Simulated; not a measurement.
**ZrSi3O8: the cell at several levels of theory**

Cell and atoms of ZrSi3O8 built on the tetragonal host prototype are relaxed in turn with PBE, r2SCAN and PBEsol. This is a trial cell built on a prototype, not taken from a measured structure, and it needn't be the compound's ground state.

Code: an electronic-structure code. PAW datasets, plane waves, zero pressure. No spin polarisation and no zero-point or thermal motion; the cell was built from a prototype and may be hypothetical.

### 1 The structure to begin with

This is the cell as the run starts from it, not yet at rest; its lengths are not the crystal's.

Space group Pmm2 (No. 25), orthorhombic; conventional cell a = 3.092 Å, b = 6.184 Å, c = 4.495 Å, 7.16 Å³ an atom. Zr has 4 O at 1.78 Å; Si has 4 O at 1.78 Å; O has 1 Si at 1.78 Å and 1 Zr at 1.78 Å; O has 2 Si at 1.78 Å; O has 2 Zr at 1.78 Å.

Structure file:

Space group Pmm2 (No. 25). a = 3.092 Å, b = 6.184 Å, c = 4.495 Å, α = 90.00°, β = 90.00°, γ = 90.00°
```
atom  site  symmetry       x       y       z
  Zr    1c       mm2  0.5000  0.0000  0.5000
  Si    2g       m..  0.0000  0.7500  0.0000
   O    2h       m..  0.5000  0.7500  0.3028
   O    1a       mm2  0.0000  0.0000  0.1972
   O    1a       mm2  0.0000  0.0000  0.6972
   O    2h       m..  0.5000  0.7500  0.8028
  Si    1d       mm2  0.5000  0.5000  0.5000
   O    1b       mm2  0.0000  0.5000  0.1972
   O    1b       mm2  0.0000  0.5000  0.6972
```

### 2 PBE: cell and atoms

The input, input.yaml:

```yaml
crystal:
  lattice:
    - [3.09224225, 0.0, 0.0]
    - [0.0, 6.18448451, 0.0]
    - [0.0, 0.0, 4.49481756]
  atoms:
    - { symbol: Zr, position: [0.5, 0.0, 0.5] }
    - { symbol: Si, position: [0.0, 0.75, 0.0] }
    - { symbol: O, position: [0.5, 0.75, 0.30279212] }
    - { symbol: O, position: [0.0, 0.0, 0.19720788] }
    - { symbol: O, position: [0.0, 0.0, 0.69720788] }
    - { symbol: O, position: [0.5, 0.75, 0.80279212] }
    - { symbol: Si, position: [0.5, 0.5, 0.5] }
    - { symbol: Si, position: [0.0, 0.25, 0.0] }
    - { symbol: O, position: [0.5, 0.25, 0.30279212] }
    - { symbol: O, position: [0.0, 0.5, 0.19720788] }
    - { symbol: O, position: [0.0, 0.5, 0.69720788] }
    - { symbol: O, position: [0.5, 0.25, 0.80279212] }
kpoints:
  mp_grid: { grid: [8, 4, 6] }
hamiltonian:
  xc: pbe
scf:
  occupations: { method: fermi_dirac, width: 0.02 }
relax:
  f_tol: 0.005
  cell: {}
output:
  write_density: true
  write_potential: true
  elf: true
  volumetric_format: npy
```

The program printed:

```text
Engine: dft, x86_64-unknown-linux-gnu
Pseudopotentials: kind: paw
Pseudopotential: Zr, paw, valence charge 12, recommended cutoff 420 eV (normal), Zr.paw
Pseudopotential: Si, paw, valence charge 4, recommended cutoff 420 eV (normal), Si.paw
Pseudopotential: O, paw, valence charge 6, recommended cutoff 420 eV (normal), O.paw
Functional definition: PBE
  parameter kappa = 0.804
  parameter beta = 0.06672455060314922
  exchange = pbe_x(kappa = kappa, mu = beta*pi^2/3)
  correlation = pbe_c(beta = beta)
Crystal: 12 atoms, lattice volume = 85.959 Å³
Basis set: ecut = 420 eV, 1673 PW (Γ), exchange–correlation on 48×90×64 points (8 copies of the dense FFT grid, shifted against one another)
Bands: 48, of which v1, the nominal top of the filled ones, is band 36 counted from 1 (35 counted from 0)
Symmetry: 4 space group operations
Space group: Pmm2 (ITA 25), of the structure as read, at distance tolerance 4.4e-5 Å
k-points: 60 of 192 (time reversal used)
Non-local potential: Zr, projectors of the file, l = 0: 3, l = 1: 2, l = 2: 2, l = 3: 2
Non-local potential: Si, projectors of the file, l = 0: 2, l = 1: 2, l = 2: 2
Non-local potential: O, projectors of the file, l = 0: 2, l = 1: 2, l = 2: 1
PAW form: soft (Blöchl's): semilocal exchange-correlation on the pseudo side does not see the compensation charge
PAW one-centre angular grid: Zr, 590 points (default); XC on 64 Gauss nodes
PAW one-centre angular grid: Si, 110 points (default); XC on 64 Gauss nodes
PAW one-centre angular grid: O, 110 points (default); XC on 64 Gauss nodes
Initial density: superposition of atomic densities (neutral atoms: chi_scale 0, normalization atom), corrected by the library's trained network
Initial wavefunctions: pseudopotential atomic-orbital guess
Functional: x = pbe(κ = 0.804, μ = 0.2195149727645171), c = pbe(β = 0.06672455060314922)
SCF iter   1: F=—  HF=-10628.734133 eV  |F-HF|=—  |Δ(HF+E_count)|=         —  Δρ=9.43e-3  dr2=4.06e-2  ethr=1.77e-3  ⟨swp⟩=6.7  Hψ=12978  notcnv=0  defer=3
preconditioner: auto → Resta (q_TF=auto, 2.649 Å⁻¹)  ε∞=4.4  [insulator: Δε(μ)=3.368 eV  Ē_g=18.259 eV  σ=0.020 eV  W_gap=1.00  n_scr=24 (ndim 8)  ℏωp=33.5 eV  f_vac=0.001  D(μ)=0.00/eV (n_scr^D=0)  ε∞_Penn≈4.4]
SCF iter   2: F=—  HF=-10628.728801 eV  |F-HF|=—  |Δ(HF+E_count)|=   5.33e-3  Δρ=4.60e-3  dr2=9.86e-3  ethr=5.64e-5  ⟨swp⟩=2.4  Hψ=5084  notcnv=0  defer=420
SCF iter   3: F=—  HF=-10628.727894 eV  |F-HF|=—  |Δ(HF+E_count)|=   9.07e-4  Δρ=1.50e-3  dr2=1.49e-3  ethr=1.37e-5  ⟨swp⟩=2.1  Hψ=4205  notcnv=0  defer=420
SCF iter   4: F=—  HF=-10628.727684 eV  |F-HF|=—  |Δ(HF+E_count)|=   2.11e-4  Δρ=3.58e-4  dr2=9.78e-5  ethr=2.07e-6  ⟨swp⟩=2.0  Hψ=4006  notcnv=0  defer=420
SCF iter   5: F=—  HF=-10628.728034 eV  |F-HF|=—  |Δ(HF+E_count)|=   3.51e-4  Δρ=1.57e-4  dr2=1.31e-5  ethr=1.36e-7  ⟨swp⟩=2.0  Hψ=4548  notcnv=0  defer=420
SCF iter   6: F=—  HF=-10628.728034 eV  |F-HF|=—  |Δ(HF+E_count)|=   4.02e-7  Δρ=4.43e-5  dr2=1.03e-6  ethr=1.81e-8  ⟨swp⟩=2.0  Hψ=4326  notcnv=0  defer=420
SCF iter   7: F=—  HF=-10628.728035 eV  |F-HF|=—  |Δ(HF+E_count)|=   8.84e-7  Δρ=1.34e-5  dr2=1.22e-7  ethr=1.43e-9  ⟨swp⟩=2.0  Hψ=4314  notcnv=0  defer=420
SCF iter   8: F=-10628.728035 eV  HF=-10628.728035 eV  |F-HF|=2.88e-9  |Δ(HF+E_count)|=   8.96e-8  Δρ=5.67e-6  dr2=1.90e-8  ethr=1.39e-10  ⟨swp⟩=9.8  Hψ=19313  notcnv=0
SCF 1 converged in 8 iterations: F = -10628.728035 eV  dr2 = 1.90e-8
relax step   1: F+E_penalty+E_count = -10628.72803460 eV  Δ(F+E_penalty+E_count) = +0.000e0 eV  max|allowed force component| = 9.106e0 eV/Å  Δτ_max = 0.0000 Å  P = +98.131 GPa  Ω = 85.959 Å³  (8 SCF iters, dr2 threshold 1.00e-7 eV, accepted)
[... from here on, the SCF cycles and remarks between the steps are left out, and one step in 2 is shown ...]
relax step   2: F+E_penalty+E_count = -10635.28093146 eV  Δ(F+E_penalty+E_count) = -6.553e0 eV  max|allowed force component| = 2.968e0 eV/Å  Δτ_max = 0.1131 Å  P = +34.172 GPa  Ω = 95.798 Å³  energy of the carried Pulay correction = -5.753e-2 eV  (8 SCF iters, dr2 threshold 1.20e-6 eV, accepted)
relax step   4: F+E_penalty+E_count = -10638.70763950 eV  Δ(F+E_penalty+E_count) = -1.298e0 eV  max|allowed force component| = 1.275e0 eV/Å  Δτ_max = 0.1810 Å  P = -2.163 GPa  Ω = 107.865 Å³  energy of the carried Pulay correction = -1.202e-1 eV  (7 SCF iters, dr2 threshold 1.20e-6 eV, accepted)
relax step   6: F+E_penalty+E_count = -10639.13034930 eV  Δ(F+E_penalty+E_count) = -9.173e-2 eV  max|allowed force component| = 4.849e-1 eV/Å  Δτ_max = 0.0720 Å  P = +0.688 GPa  Ω = 109.168 Å³  energy of the carried Pulay correction = -1.265e-1 eV  (6 SCF iters, dr2 threshold 1.20e-6 eV, accepted)
relax step   8: F+E_penalty+E_count = -10639.17796318 eV  Δ(F+E_penalty+E_count) = -2.408e-2 eV  max|allowed force component| = 3.280e-1 eV/Å  Δτ_max = 0.0235 Å  P = -0.521 GPa  Ω = 109.081 Å³  energy of the carried Pulay correction = -1.261e-1 eV  (6 SCF iters, dr2 threshold 1.20e-6 eV, accepted)
relax step  10: F+E_penalty+E_count = -10639.30796678 eV  Δ(F+E_penalty+E_count) = -8.165e-2 eV  max|allowed force component| = 3.465e-1 eV/Å  Δτ_max = 0.0473 Å  P = -0.447 GPa  Ω = 108.483 Å³  energy of the carried Pulay correction = -1.232e-1 eV  (6 SCF iters, dr2 threshold 1.20e-6 eV, accepted)
relax step  12: F+E_penalty+E_count = -10639.31585645 eV  Δ(F+E_penalty+E_count) = -2.921e-3 eV  max|allowed force component| = 3.155e-1 eV/Å  Δτ_max = 0.0211 Å  P = +0.298 GPa  Ω = 108.083 Å³  energy of the carried Pulay correction = -1.212e-1 eV  (6 SCF iters, dr2 threshold 1.20e-6 eV, accepted)
relax step  14: F+E_penalty+E_count = -10639.32064142 eV  Δ(F+E_penalty+E_count) = -4.785e-3 eV  max|allowed force component| = 7.893e-2 eV/Å  Δτ_max = 0.0134 Å  P = +0.056 GPa  Ω = 108.197 Å³  energy of the carried Pulay correction = -1.218e-1 eV  (11 SCF iters, accepted)
relax step  16: F+E_penalty+E_count = -10639.32093954 eV  Δ(F+E_penalty+E_count) = -2.610e-4 eV  max|allowed force component| = 4.650e-3 eV/Å  Δτ_max = 0.0014 Å  P = +0.044 GPa  Ω = 108.211 Å³  energy of the carried Pulay correction = -1.219e-1 eV  (4 SCF iters, dr2 threshold 7.85e-8 eV, accepted)
relax step  18: F+E_penalty+E_count = -10640.19747286 eV  Δ(F+E_penalty+E_count) = -8.766e-1 eV  max|allowed force component| = 8.473e-2 eV/Å  Δτ_max = 0.0000 Å  P = +9.122 GPa  Ω = 108.221 Å³  stress off target by 1.47e1 GPa  SCF on the basis re-selected at this cell (its energy is not comparable with the rows above)  (10 SCF iters)
relax step  20: F+E_penalty+E_count = -10640.53927499 eV  Δ(F+E_penalty+E_count) = -6.263e-2 eV  max|allowed force component| = 1.089e0 eV/Å  Δτ_max = 0.0860 Å  P = +1.360 GPa  Ω = 116.374 Å³  energy of the carried Pulay correction = -6.292e-2 eV  (7 SCF iters, dr2 threshold 1.20e-6 eV, accepted)
relax step  22: F+E_penalty+E_count = -10640.55174387 eV  Δ(F+E_penalty+E_count) = +1.781e-2 eV  max|allowed force component| = 4.414e-1 eV/Å  Δτ_max = 0.0438 Å  P = -0.036 GPa  Ω = 119.655 Å³  energy of the carried Pulay correction = -9.913e-2 eV  (7 SCF iters, dr2 threshold 1.20e-6 eV, accepted)
relax step  24: F+E_penalty+E_count = -10640.56480738 eV  Δ(F+E_penalty+E_count) = -3.109e-4 eV  max|allowed force component| = 4.301e-2 eV/Å  Δτ_max = 0.0031 Å  P = -0.060 GPa  Ω = 119.263 Å³  energy of the carried Pulay correction = -9.441e-2 eV  (6 SCF iters, dr2 threshold 7.52e-7 eV, accepted)
relax step  26: F+E_penalty+E_count = -10640.56431812 eV  Δ(F+E_penalty+E_count) = -1.744e-4 eV  max|allowed force component| = 2.216e-2 eV/Å  Δτ_max = 0.0017 Å  P = -0.118 GPa  Ω = 119.315 Å³  energy of the carried Pulay correction = -9.504e-2 eV  (6 SCF iters, dr2 threshold 1.78e-8 eV, rejected (line search))
relax step  28: F+E_penalty+E_count = -10640.56476457 eV  Δ(F+E_penalty+E_count) = -1.764e-4 eV  max|allowed force component| = 1.139e-3 eV/Å  Δτ_max = 0.0004 Å  P = -0.002 GPa  Ω = 119.281 Å³  energy of the carried Pulay correction = -9.464e-2 eV  (6 SCF iters, accepted)
relax step  30: F+E_penalty+E_count = -10640.74569650 eV  Δ(F+E_penalty+E_count) = -1.637e-2 eV  max|allowed force component| = 1.376e-1 eV/Å  Δτ_max = 0.0475 Å  P = +0.052 GPa  Ω = 122.571 Å³  energy of the carried Pulay correction = -1.861e-2 eV  (7 SCF iters, dr2 threshold 1.20e-6 eV, accepted)
relax step  32: F+E_penalty+E_count = -10640.73988898 eV  Δ(F+E_penalty+E_count) = +4.234e-3 eV  max|allowed force component| = 1.269e-1 eV/Å  Δτ_max = 0.0074 Å  P = -0.311 GPa  Ω = 124.996 Å³  energy of the carried Pulay correction = -3.511e-2 eV  (6 SCF iters, dr2 threshold 1.17e-6 eV, accepted)
relax step  34: F+E_penalty+E_count = -10640.74256461 eV  Δ(F+E_penalty+E_count) = -6.136e-4 eV  max|allowed force component| = 1.993e-2 eV/Å  Δτ_max = 0.0010 Å  P = +0.038 GPa  Ω = 124.750 Å³  energy of the carried Pulay correction = -3.334e-2 eV  (5 SCF iters, dr2 threshold 5.63e-8 eV, accepted)
relax step  36: F+E_penalty+E_count = -10640.74241437 eV  Δ(F+E_penalty+E_count) = +1.114e-4 eV  max|allowed force component| = 2.542e-3 eV/Å  Δτ_max = 0.0008 Å  P = -0.004 GPa  Ω = 124.777 Å³  energy of the carried Pulay correction = -3.354e-2 eV  (6 SCF iters, dr2 threshold 3.26e-9 eV, accepted)
relax step  38: F+E_penalty+E_count = -10640.78928389 eV  Δ(F+E_penalty+E_count) = +5.279e-4 eV  max|allowed force component| = 6.806e-2 eV/Å  Δτ_max = 0.0144 Å  P = +0.465 GPa  Ω = 125.613 Å³  energy of the carried Pulay correction = -4.140e-3 eV  (6 SCF iters, dr2 threshold 1.20e-6 eV, accepted)
relax step  40: F+E_penalty+E_count = -10640.78173742 eV  Δ(F+E_penalty+E_count) = +7.909e-4 eV  max|allowed force component| = 6.788e-2 eV/Å  Δτ_max = 0.0025 Å  P = -0.205 GPa  Ω = 127.842 Å³  energy of the carried Pulay correction = -1.623e-2 eV  (6 SCF iters, dr2 threshold 4.06e-7 eV, accepted)
relax step  42: F+E_penalty+E_count = -10640.78262449 eV  Δ(F+E_penalty+E_count) = -3.858e-4 eV  max|allowed force component| = 3.061e-2 eV/Å  Δτ_max = 0.0020 Å  P = +0.034 GPa  Ω = 127.740 Å³  energy of the carried Pulay correction = -1.563e-2 eV  (6 SCF iters, dr2 threshold 1.15e-7 eV, accepted)
relax step  44: F+E_penalty+E_count = -10640.80133900 eV  Δ(F+E_penalty+E_count) = -1.871e-2 eV  max|allowed force component| = 4.617e-3 eV/Å  Δτ_max = 0.0000 Å  P = +0.080 GPa  Ω = 127.745 Å³  stress off target by 3.14e-1 GPa  SCF on the basis re-selected at this cell (its energy is not comparable with the rows above)  (7 SCF iters)
relax step  46: F+E_penalty+E_count = -10640.79479194 eV  Δ(F+E_penalty+E_count) = +2.911e-3 eV  max|allowed force component| = 9.258e-2 eV/Å  Δτ_max = 0.0060 Å  P = -0.039 GPa  Ω = 129.273 Å³  energy of the carried Pulay correction = -7.527e-3 eV  (7 SCF iters, dr2 threshold 6.10e-8 eV, rejected (line search))
relax step  48: F+E_penalty+E_count = -10640.79559310 eV  Δ(F+E_penalty+E_count) = +8.642e-4 eV  max|allowed force component| = 9.961e-4 eV/Å  Δτ_max = 0.0023 Å  P = +0.007 GPa  Ω = 129.252 Å³  energy of the carried Pulay correction = -7.413e-3 eV  (9 SCF iters, accepted)
relax step  50: F+E_penalty+E_count = -10640.80076065 eV  Δ(F+E_penalty+E_count) = +2.799e-3 eV  max|allowed force component| = 2.582e-3 eV/Å  Δτ_max = 0.0082 Å  P = +0.001 GPa  Ω = 129.908 Å³  energy of the carried Pulay correction = -3.137e-3 eV  (7 SCF iters, dr2 threshold 4.80e-8 eV, accepted)
relax step  52: F+E_penalty+E_count = -10640.80246502 eV  Δ(F+E_penalty+E_count) = +1.609e-3 eV  max|allowed force component| = 3.405e-3 eV/Å  Δτ_max = 0.0048 Å  P = +0.026 GPa  Ω = 130.271 Å³  energy of the carried Pulay correction = -1.702e-3 eV  (7 SCF iters, dr2 threshold 1.08e-8 eV, accepted)
relax step  54: F+E_penalty+E_count = -10640.80351107 eV  Δ(F+E_penalty+E_count) = +7.823e-4 eV  max|allowed force component| = 5.552e-3 eV/Å  Δτ_max = 0.0019 Å  P = +0.003 GPa  Ω = 130.444 Å³  energy of the carried Pulay correction = -8.061e-4 eV  (7 SCF iters, dr2 threshold 9.68e-9 eV, accepted)
relax step  56: F+E_penalty+E_count = -10640.80334330 eV  Δ(F+E_penalty+E_count) = -8.702e-5 eV  max|allowed force component| = 1.383e-3 eV/Å  Δτ_max = 0.0002 Å  P = +0.003 GPa  Ω = 130.481 Å³  energy of the carried Pulay correction = -9.761e-4 eV  (5 SCF iters, dr2 threshold 2.80e-9 eV, accepted)
relax step  57: F+E_penalty+E_count = -10640.80439622 eV  Δ(F+E_penalty+E_count) = -1.053e-3 eV  max|allowed force component| = 1.433e-3 eV/Å  Δτ_max = 0.0000 Å  P = +0.007 GPa  Ω = 130.481 Å³  stress off target by 1.74e-2 GPa  SCF on the basis re-selected at this cell (its energy is not comparable with the rows above)  (7 SCF iters)
[... 1 line left out ...]
SCF converged after 7 iterations
Free energy (F): -10640.804396 eV
Harris-Foulkes:  -10640.804396 eV  (|F-HF|=1.82e-12)
Internal energy: -10640.804396 eV  (E = F + TS)
E sigma→0 (E₀):  -10640.804396 eV
Fermi energy:    8.623133 eV
--- Per-component energies (eV) ---
  E_band       = -207.837728
  E_kinetic    = 1892.924678
  E_local      = -4406.660637  (includes V_loc(G=0)·N_el)
  E_nonlocal   = 525.508360
  E_hartree    = 1625.847835
  E_xc         = -925.318976
  E_vxc        = -1095.714989  (∫ρ·V_xc dr)
  E_paw        = -5758.528503  (= ΣΔE_a)
  E_vpaw       = -375.610541  (= ΣTr[D̂ρ^β])
  E_aug_tail   = 0.019819  (compensation charges beyond the density's cutoff)
  E_ewald      = -3594.596972
  E_smearing   = -0.000000  (= −TS)
  E_closure    = 0.000000  (closes the sum)
  Σ components = -10640.804396   (vs F -10640.804396, Δ=0.00e0)
--- Forces (eV/Å), atoms counted from 1 ---
  atom   1  Zr     0.00000000     0.00000000    -0.00054475
  atom   2  Si     0.00000000     0.00014693     0.00019716
  atom   3  O     -0.00000000     0.00143255    -0.00042801
  atom   4  O      0.00000000     0.00000000    -0.00006951
  atom   5  O      0.00000000     0.00000000    -0.00030280
  atom   6  O     -0.00000000     0.00010275     0.00023425
  atom   7  Si     0.00000000     0.00000000     0.00121274
  atom   8  Si     0.00000000    -0.00014693     0.00019716
  atom   9  O     -0.00000000    -0.00143255    -0.00042801
  atom  10  O      0.00000000     0.00000000    -0.00024805
  atom  11  O      0.00000000     0.00000000    -0.00005566
  atom  12  O     -0.00000000    -0.00010275     0.00023425
  max |Σ_I F_I| component: 1.22e-6 eV/Å
--- Stress (GPa, compression-positive) ---
       -0.001266       0.000000       0.000000
        0.000000       0.003508       0.000000
        0.000000       0.000000       0.017425
  P = ⅓ Tr σ = 0.0066 GPa (0.066 kbar)
--- Band table (eV; the first three rows and the last of 60) ---
[... 4 lines left out ...]
--- Relaxed structure (49 steps of the walk, 46 accepted, 8 SCFs on fresh bases) ---
  F+E_penalty+E_count = -10640.80439622 eV   max|allowed force component| = 1.433e-3 eV/Å   (the final SCF, on the basis selected at the relaxed cell)
  cell:  # Å, volume = 130.4807 Å³
    - [3.552264530439506, 0.0, 0.0]
    - [0.0, 5.771710476330308, 0.0]
    - [0.0, 0.0, 6.364089957165875]
  atoms:
    - { symbol: Zr, position: [0.5, -2.578518375760466e-19, 0.5496666188003977] }
    - { symbol: Si, position: [7.877577379534216e-35, 0.7470120494823391, -0.07604663243364368] }
    - { symbol: O, position: [0.5, 0.7071427246175347, 0.4142487355783884] }
    - { symbol: O, position: [3.4010130109815075e-35, -2.578518375760466e-19, 0.07031861250597099] }
    - { symbol: O, position: [3.4010130109815075e-35, -2.578518375760466e-19, 0.7018380584386598] }
    - { symbol: O, position: [0.5, 0.7320849543126197, 0.8332722427256217] }
    - { symbol: Si, position: [0.5, 0.5, 0.595854211271824] }
    - { symbol: Si, position: [7.403158873084337e-35, 0.25298795051766126, -0.07604663243364368] }
    - { symbol: O, position: [0.5, 0.29285727538246553, 0.4142487355783884] }
    - { symbol: O, position: [3.4010130109815075e-35, 0.5, 0.06425559076990875] }
    - { symbol: O, position: [3.4010130109815075e-35, 0.5, 0.6751182164725056] }
    - { symbol: O, position: [0.5, 0.26791504568738067, 0.8332722427256217] }
```

It took 1.9 min on 1 × NVIDIA H100 80GB HBM3 with 2 threads of AMD EPYC 7R13 (Zen 3), shared host; peak host memory 1.4 GiB.

Ionic steps: (the first and last twelve)

```csv
step,energy change (meV/atom),largest force (eV/Å),pressure (GPa),volume (Å³/atom)
1,0.0,9.1064,98.13,7.163
2,-546.1,2.9682,34.17,7.983
3,-723.5,2.6611,7.52,8.596
4,-831.6,1.2755,-2.16,8.989
5,-859.2,1.0243,-0.56,9.152
6,-866.9,0.4849,0.69,9.097
7,-868.8,0.3013,-0.51,9.101
8,-870.8,0.3280,-0.52,9.090
9,-874.9,0.6198,2.57,8.978
10,-881.7,0.3465,-0.45,9.040
11,-882.1,0.2487,0.37,9.013
12,-882.3,0.3155,0.30,9.007
46*,-1005.6,0.0926,-0.04,10.773
47,-1005.7,0.0022,0.01,10.757
48,-1005.6,0.0010,0.01,10.771
49,-1006.3,0.0018,0.04,10.771
50,-1006.1,0.0026,0.00,10.826
51,-1006.3,0.0025,0.01,10.826
52,-1006.2,0.0034,0.03,10.856
53,-1006.4,0.0033,0.03,10.856
54,-1006.3,0.0056,0.00,10.870
55,-1006.3,0.0067,0.00,10.875
56,-1006.3,0.0014,0.00,10.873
57,-1006.4,0.0014,0.01,10.873
```

A star marks a trial step that the optimiser took back.

Steps 49, 51, 53, 57 solve the same cell on a plane-wave basis chosen anew, so the energy can jump there without a move.

The table lists every geometry solved, with passes on a fresh basis, whose energies don't compare exactly with the rows above.

Edges and angles are those of the input's own cell, so that the axes keep their names.

|  | before | after | change |
| --- | --- | --- | --- |
| a (Å) | 3.092 | 3.552 | +14.88 % |
| b (Å) | 6.184 | 5.772 | -6.67 % |
| c (Å) | 4.495 | 6.364 | +41.59 % |
| α (°) | 90.000 | 90.000 | +0.00 % |
| β (°) | 90.000 | 90.000 | +0.00 % |
| γ (°) | 90.000 | 90.000 | +0.00 % |
| volume (Å³/atom) | 7.163 | 10.873 | +51.79 % |
| shortest distance (Å) | 1.782 | 1.663 | -6.70 % |
| space group | Pmm2 | Pmm2 | same |

Density in a lattice plane of the grid's cell (edges 5.77 and 6.36 Å, at 0.500 of the third edge), which holds Zr and O and Si.

Ten even steps from '0' (0.02 e/Å³) to '9' (7.26 e/Å³):
```
0000011100000001110000
0000245310000013542000
0001489730000037984100
0001378631000136873100
0000133210000012331000
0000001000000000100000
3310000000000000000013
5541000000000000000145
3542001110000011100245
5531123321000123321135
3311258742000247852113
0000269951000159962000
0000135531000135531000
0000001100000001100000
0000000000000000000000
0000000000000000000000
0000000000000000000000
0000000000000000000000
0000000000000000000000
0000000000000000000000
```
Columns run along the first of these edges and rows up along the second, over one cell in 22 and 20 even steps from the bottom left corner. Atoms in the plane (fractional): Zr at (1.00, 0.55), O at (0.71, 0.41), O at (0.73, 0.83), Si at (0.50, 0.60), O at (0.29, 0.41), O at (0.27, 0.83).

ELF in the same plane.

Ten even steps from ' ' (0.00) to '@' (0.85):
```
    ..==##%%%%%%##--      --##%%%%%%##==..  
    ==##@@%%%%@@@@##::  ::##@@@@%%%%@@##==  
  ..++@@@@**--##@@%%--  --%%@@##--**@@@@++..
  ..++@@@@##++%%@@%%==..==%%@@%%++##@@@@++..
    ::##@@@@@@@@@@%%==::==%%@@@@@@@@@@##::  
====::::==########**--::--**########==::::==
@@@@%%--....::--==::......::==--::....--%%@@
++%%@@##....::====::..--..::====::....##@@%%
  ==%%**::==##%%%%**::..::**%%%%##==::**%%==
++####====%%%%@@@@@@++::++@@@@@@%%%%====####
@@%%++--##%%++++%%@@**::**@@%%++++%%##--++%%
**==::++@@%%==++%%@@++..++@@%%++==%%@@++::==
    ..**@@@@@@@@@@@@--  --@@@@@@@@@@@@**..  
    ..++##@@@@@@@@##::  ::##@@@@@@@@##++..  
      ..==**####**--      --**####**==..    
          ..::....          ....::..        
                                            
                                            
          ....                  ....        
      ..--==++==::          ::==++==--..    
```
Columns run along the first of these edges and rows up along the second, over one cell in 22 and 20 even steps from the bottom left corner. Atoms in the plane (fractional): Zr at (1.00, 0.55), O at (0.71, 0.41), O at (0.73, 0.83), Si at (0.50, 0.60), O at (0.29, 0.41), O at (0.27, 0.83).

Both are smooth fields of the valence electrons: close to the nuclei they are not physical.

Outside the cores ELF peaks at 0.88 beside O, off the lines to its neighbours, 0.6 Å from O; 0.86 in the shell around O, 0.6 Å from O; 0.86 on the O–Si line, 0.7 Å from O.

(Part 1 of 3 ends here.)
